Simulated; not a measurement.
Debugging a single point in a Gaussian basis of C3H9BSi, SMILES CC1B[SiH2]C1 (the DFT code, driven from Python).

`c3h9bsi_energy.py`
```python
"""Electronic structure of the C3H9BSi molecule."""

import logging
import sys

import dft
import numpy as np
import pandas as pd

logging.basicConfig(stream=sys.stdout, format="%(levelname)s:%(name)s:%(message)s")
log = logging.getLogger("c3h9bsi")
log.setLevel(logging.INFO)

system = (
    dft.Crystal.molecule()
    .atom("C", (-0.8668, -0.8121, 1.3265))
    .atom("C", (-0.0114, 0.2716, 0.6548))
    .atom("B", (1.3523, -0.3808, 0.1275))
    .atom("Si", (0.9296, 0.2417, -1.6394))
    .atom("C", (-0.573, 0.8008, -0.6734))
    .atom("H", (-1.1188, -1.5988, 0.6227))
    .atom("H", (-0.4078, -1.1585, 2.2396))
    .atom("H", (-1.8421, -0.2795, 1.5909))
    .atom("H", (0.2078, 1.1212, 1.4074))
    .atom("H", (2.3028, -0.9477, 0.6498))
    .atom("H", (0.5285, -0.881, -2.5223))
    .atom("H", (1.7271, 1.3284, -2.1174))
    .atom("H", (-1.5638, 0.3376, -0.9957))
    .atom("H", (-0.6774, 1.9278, -0.6423))
)

job = system.calculation()
job = job.basis(gaussian="6-31G*")
job = job.functional("b3lyp")
job = job.spin("collinear", total=3)
job = job.forces()
print(job.to_yaml())
data = job.session().plan(threads=1).execute().report

for key in ("converged", "free_energy_ev", "reference_energy_ev", "n_frozen", "n_occupied", "n_virtual"):
    log.info(f"{key:22s} {data[key]}")

symbols = [site.symbol for site in system.cartesian_sites]
forces = np.array(data["forces_ev_ang"])
print("largest force", round(float(np.linalg.norm(forces, axis=1).max()), 4), "eV/A, rms", round(float(np.sqrt((forces ** 2).mean())), 4))

charges = data["charge_distribution"]
table = pd.DataFrame({"atom": symbols, "mulliken": charges["mulliken_charges_e"], "lowdin": charges["lowdin_charges_e"]})
print(table.round(3).to_string())
print("dipole (e A):", np.round(charges["dipole_moment_e_ang"], 4) + 0.0)
```

```console
$ python c3h9bsi_energy.py
crystal:
  periodic: [false, false, false]
  atoms:
    - { symbol: C, position_ang: [-0.8668, -0.8121, 1.3265] }
    - { symbol: C, position_ang: [-0.0114, 0.2716, 0.6548] }
    - { symbol: B, position_ang: [1.3523, -0.3808, 0.1275] }
    - { symbol: Si, position_ang: [0.9296, 0.2417, -1.6394] }
    - { symbol: C, position_ang: [-0.573, 0.8008, -0.6734] }
    - { symbol: H, position_ang: [-1.1188, -1.5988, 0.6227] }
    - { symbol: H, position_ang: [-0.4078, -1.1585, 2.2396] }
    - { symbol: H, position_ang: [-1.8421, -0.2795, 1.5909] }
    - { symbol: H, position_ang: [0.2078, 1.1212, 1.4074] }
    - { symbol: H, position_ang: [2.3028, -0.9477, 0.6498] }
    - { symbol: H, position_ang: [0.5285, -0.881, -2.5223] }
    - { symbol: H, position_ang: [1.7271, 1.3284, -2.1174] }
    - { symbol: H, position_ang: [-1.5638, 0.3376, -0.9957] }
    - { symbol: H, position_ang: [-0.6774, 1.9278, -0.6423] }
basis:
  gaussian:
    orbitals: "6-31G*"
hamiltonian:
  xc: b3lyp
magnetization:
  spin_polarized: true
  initial_magnetization: 3.0
output:
  forces: true

Traceback (most recent call last):
  File "c3h9bsi_energy.py", line 38, in <module>
    data = job.session().plan(threads=1).execute().report
           ~~~~~~~~~~~^^
  ...
dft.GaussianBasisError: a molecule whose nuclei and cores have a total charge of 46 cannot have a net charge of 0 together with 3 unpaired electrons
$ echo $?
1
```
(Library frames cut from the traceback.)

Find the fault and give the corrected script.

The fault: the count of unpaired electrons doesn't fit the count of electrons. The change:

```diff
--- before
+++ after
@@ -34,3 +34,2 @@
 job = job.functional("b3lyp")
-job = job.spin("collinear", total=3)
 job = job.forces()
```

After the fix:

Output of `python c3h9bsi_energy.py`:
```text
crystal:
  periodic: [false, false, false]
  atoms:
    - { symbol: C, position_ang: [-0.8668, -0.8121, 1.3265] }
    - { symbol: C, position_ang: [-0.0114, 0.2716, 0.6548] }
    - { symbol: B, position_ang: [1.3523, -0.3808, 0.1275] }
    - { symbol: Si, position_ang: [0.9296, 0.2417, -1.6394] }
    - { symbol: C, position_ang: [-0.573, 0.8008, -0.6734] }
    - { symbol: H, position_ang: [-1.1188, -1.5988, 0.6227] }
    - { symbol: H, position_ang: [-0.4078, -1.1585, 2.2396] }
    - { symbol: H, position_ang: [-1.8421, -0.2795, 1.5909] }
    - { symbol: H, position_ang: [0.2078, 1.1212, 1.4074] }
    - { symbol: H, position_ang: [2.3028, -0.9477, 0.6498] }
    - { symbol: H, position_ang: [0.5285, -0.881, -2.5223] }
    - { symbol: H, position_ang: [1.7271, 1.3284, -2.1174] }
    - { symbol: H, position_ang: [-1.5638, 0.3376, -0.9957] }
    - { symbol: H, position_ang: [-0.6774, 1.9278, -0.6423] }
basis:
  gaussian:
    orbitals: "6-31G*"
hamiltonian:
  xc: b3lyp
output:
  forces: true

INFO:c3h9bsi:converged              True
INFO:c3h9bsi:free_energy_ev         -11809.836934172505
INFO:c3h9bsi:reference_energy_ev    -11809.836934172505
INFO:c3h9bsi:n_frozen               0
INFO:c3h9bsi:n_occupied             [23, 23]
INFO:c3h9bsi:n_virtual              [74, 74]
largest force 2.6755 eV/A, rms 0.899
   atom  mulliken  lowdin
0     C    -0.447  -0.268
1     C    -0.227  -0.213
2     B     0.171  -0.138
3    Si     0.190   0.244
4     C    -0.440  -0.345
5     H     0.152   0.123
6     H     0.160   0.123
7     H     0.138   0.114
8     H     0.135   0.151
9     H    -0.019   0.020
10    H    -0.059  -0.049
11    H    -0.041  -0.041
12    H     0.144   0.139
13    H     0.144   0.140
dipole (e A): [-0.0795  0.054   0.0944]
```

Total energies depend on the basis set; only differences at equal settings carry meaning. The geometry is a force-field or estimated start, not a minimum of this method, and the basis set is short of its limit. The Löwdin charges here are taken after orthogonalising the functions within each atom; they differ from plain Löwdin charges, and their signs can be unphysical. b3lyp holds the VWN-RPA fit, as in Gaussian; the form of ORCA and Turbomole is b3lyp5. Wall time of the script: 6.2 s on 1 thread of Arm Neoverse V1 (shared host), peak memory 0.31 GiB.
